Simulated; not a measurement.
# RPA@PBE/def2-SVP run of C2H5AlN2 (SMILES C#[C][Al]([NH2])[NH2])

What is the energy change on altering one bond length of C2H5AlN2 at RPA@PBE/def2-SVP? 

The calculation is run with an electronic-structure code.

62 further runs of the same task are left out: 1 that didn't finish, 61 set aside as unsound or not needed.

### Step 1. The system as given

C2H5AlN2: 10 atoms, total charge 0, spin state singlet. As SMILES, `C#[C][Al]([NH2])[NH2]`. The coordinates come from a PBE0-D4/def2-TZVP relaxation.

Bond lengths: C1–C2 1.210 Å, C2–Al3 1.908 Å, Al3–N4 1.763 Å, Al3–N5 1.763 Å, C1–H6 1.067 Å, N4–H7 1.006 Å, N4–H8 1.006 Å, N5–H9 1.006 Å, N5–H10 1.006 Å. Some angles: C1–C2–Al3 180.0°, C2–Al3–N4 118.9°, C2–Al3–N5 118.9°, N4–Al3–N5 122.2°, C2–C1–H6 180.0°, Al3–N4–H7 126.4°, Al3–N4–H8 123.3°, Al3–N5–H9 123.3°, Al3–N5–H10 126.4°, H7–N4–H8 110.4°.

### Step 2. The energy at RPA@PBE/def2-SVP

Contents of job.yaml:

```yaml
crystal:
  periodic: [false, false, false]
  atoms:
    - symbol: C
      position_ang: [-2.368100, 1.221100, 0.873300]
    - symbol: C
      position_ang: [-1.345900, 0.693600, 0.497800]
    - symbol: Al
      position_ang: [0.265700, -0.138000, -0.094200]
    - symbol: N
      position_ang: [0.247600, -1.861100, -0.467000]
    - symbol: N
      position_ang: [1.722400, 0.842900, -0.249900]
    - symbol: H
      position_ang: [-3.269100, 1.686000, 1.204200]
    - symbol: H
      position_ang: [1.027400, -2.410800, -0.785900]
    - symbol: H
      position_ang: [-0.574800, -2.435200, -0.383700]
    - symbol: H
      position_ang: [1.750000, 1.827100, -0.041300]
    - symbol: H
      position_ang: [2.627700, 0.523400, -0.550300]
basis:
  gaussian: {orbitals: def2-SVP}
hamiltonian: {xc: pbe}
correlation: {method: rpa, frozen_orbitals: {Al: 5, C: 1, H: 0, "N": 1}}
accuracy: high
```

The run is started by

```sh
dft run job.yaml --threads 1 --pin off --max-ram 3480MiB --events-out events.jsonl --progress --plain --runs-dir runs
```

The program printed:

```text
Warning: RAYON_NUM_THREADS=1 ignored (pool sized by the plan → 1); use --threads N
Functional definition: PBE
  name "PBE"
  parameter kappa = 0.804
  parameter beta = 0.06672455060314922
  exchange = pbe_x(kappa = kappa, mu = beta*pi^2/3)
  correlation = pbe_c(beta = beta)
2218 factors; integrals over basis functions are off by at most 1.4e-8 eV
mean field evaluation 1: about -11695.1209 eV, gradient 9.9e1 eV
mean field evaluation 2: about -11695.1072 eV, gradient 9.9e1 eV
mean field evaluation 4: about -11714.9193 eV, gradient 2.4e1 eV
mean field evaluation 8: about -11716.5824 eV, gradient 2.1e-1 eV
mean field evaluation 16: about -11716.5789 eV, gradient 1.7e-5 eV
mean field evaluation 32: about -11685.6056 eV, gradient 6.7e1 eV
mean field evaluation 64: about -11705.1619 eV, gradient 2.9e1 eV
mean field -11716.57885422 eV, -430.5763311102 hartree, gradient 7.2e-8 eV, S^2 0.000000; 2 other end points of the search recorded, 0 dependent functions left out
9 core orbitals not correlated: weight in the atoms' cores, before any rotation towards them, 1.000 or more for the frozen orbitals, at most 0.000 for the correlated occupied ones
reference -11680.30077234 eV, -429.2431361913 hartree; 13, 13 occupied and 77, 77 virtual orbitals, 2218 factors
Total energy: -11708.18860778 eV, -430.2679952406 hartree
```

Wall time 18 s (1 thread of Intel Xeon Platinum 8488C (Sapphire Rapids), shared host); peak memory 0.41 GiB.

### Step 3. The distorted shape at the same level

Contents of input.yaml:

```yaml
crystal:
  periodic: [false, false, false]
  atoms:
    - {symbol: C, position_ang: [-3.303851, 1.880734, 1.255976]}
    - {symbol: C, position_ang: [-2.281651, 1.353234, 0.880476]}
    - {symbol: Al, position_ang: [-0.670051, 0.521634, 0.288476]}
    - {symbol: "N", position_ang: [-0.688151, -1.201466, -0.084324]}
    - {symbol: N, position_ang: [0.786649, 1.502534, 0.132776]}
    - {symbol: H, position_ang: [-4.204851, 2.345634, 1.586876]}
    - {symbol: H, position_ang: [1.027400, -2.410800, -0.785900]}
    - {symbol: H, position_ang: [-1.510551, -1.775566, -0.001024]}
    - {symbol: H, position_ang: [0.814249, 2.486734, 0.341376]}
    - {symbol: H, position_ang: [1.691949, 1.183034, -0.167624]}
basis:
  gaussian:
    orbitals: def2-SVP
hamiltonian:
  xc: pbe
total_charge: 0
correlation:
  method: rpa
  frozen_orbitals: {Al: 5, C: 1, H: 0, "N": 1}
accuracy: high
```

The run is started by

```sh
dft run input.yaml --threads 1 --pin off --max-ram 3480MiB --events-out events.jsonl --progress --plain --runs-dir runs
```

The program printed:

```text
Warning: RAYON_NUM_THREADS=1 ignored (pool sized by the plan → 1); use --threads N
[... 6 set-up lines as earlier in the session ...]
2201 factors; integrals over basis functions are off by at most 2.4e-8 eV
mean field evaluation 1: about -11681.9465 eV, gradient 1.1e2 eV
mean field evaluation 2: about -11681.9342 eV, gradient 1.1e2 eV
mean field evaluation 4: about -11659.6832 eV, gradient 9.3e1 eV
mean field evaluation 8: about -11711.3281 eV, gradient 6.6e0 eV
mean field evaluation 16: about -11711.4797 eV, gradient 3.0e-2 eV
mean field evaluation 32: about -11703.9510 eV, gradient 4.4e1 eV
mean field evaluation 64: about -11676.2427 eV, gradient 7.4e1 eV
mean field -11711.47968466 eV, -430.3889400854 hartree, gradient 9.8e-8 eV, S^2 0.000000; 5 other end points of the search recorded, 0 dependent functions left out; unrestricted orbitals would lower it
mean field evaluation 96: about -11676.7136 eV, gradient 4.3e0 eV
unrestricted determinant -11677.04119869 eV, -429.1233490690 hartree, S^2 1.0040
9 core orbitals not correlated: weight in the atoms' cores, before any rotation towards them, 1.000 or more for the frozen orbitals, at most 0.000 for the correlated occupied ones
reference -11673.40636638 eV, -428.9897714456 hartree; 13, 13 occupied and 77, 77 virtual orbitals, 2201 factors
Total energy: -11703.25526433 eV, -430.0866982130 hartree
```

Run time: 33 s. Hardware: 1 thread of Intel Xeon Platinum 8488C (Sapphire Rapids), shared host; peak memory 0.53 GiB.

### Step 4. Outcome

At RPA@PBE/def2-SVP, 9 core orbitals frozen:

| quantity | value |
| --- | --- |
| first shape: total energy | -430.26800 Eh |
| first shape: RPA correlation energy (valence) | -1024.9 mEh |
| distorted shape: total energy | -430.08670 Eh |
| distorted shape: RPA correlation energy (valence) | -1096.9 mEh |
| energy change with the N4–H7 bond stretched from 1.006 to 2.213 Å | 4.933 eV |

**Reading.** With the N4–H7 bond stretched from 1.006 to 2.213 Å the energy rises by 4.93 eV (476 kJ/mol). The first shape isn't relaxed at this level, so the change isn't measured from a minimum. The restricted solution (distorted shape) is unstable to spin breaking: an unrestricted one lies lower.
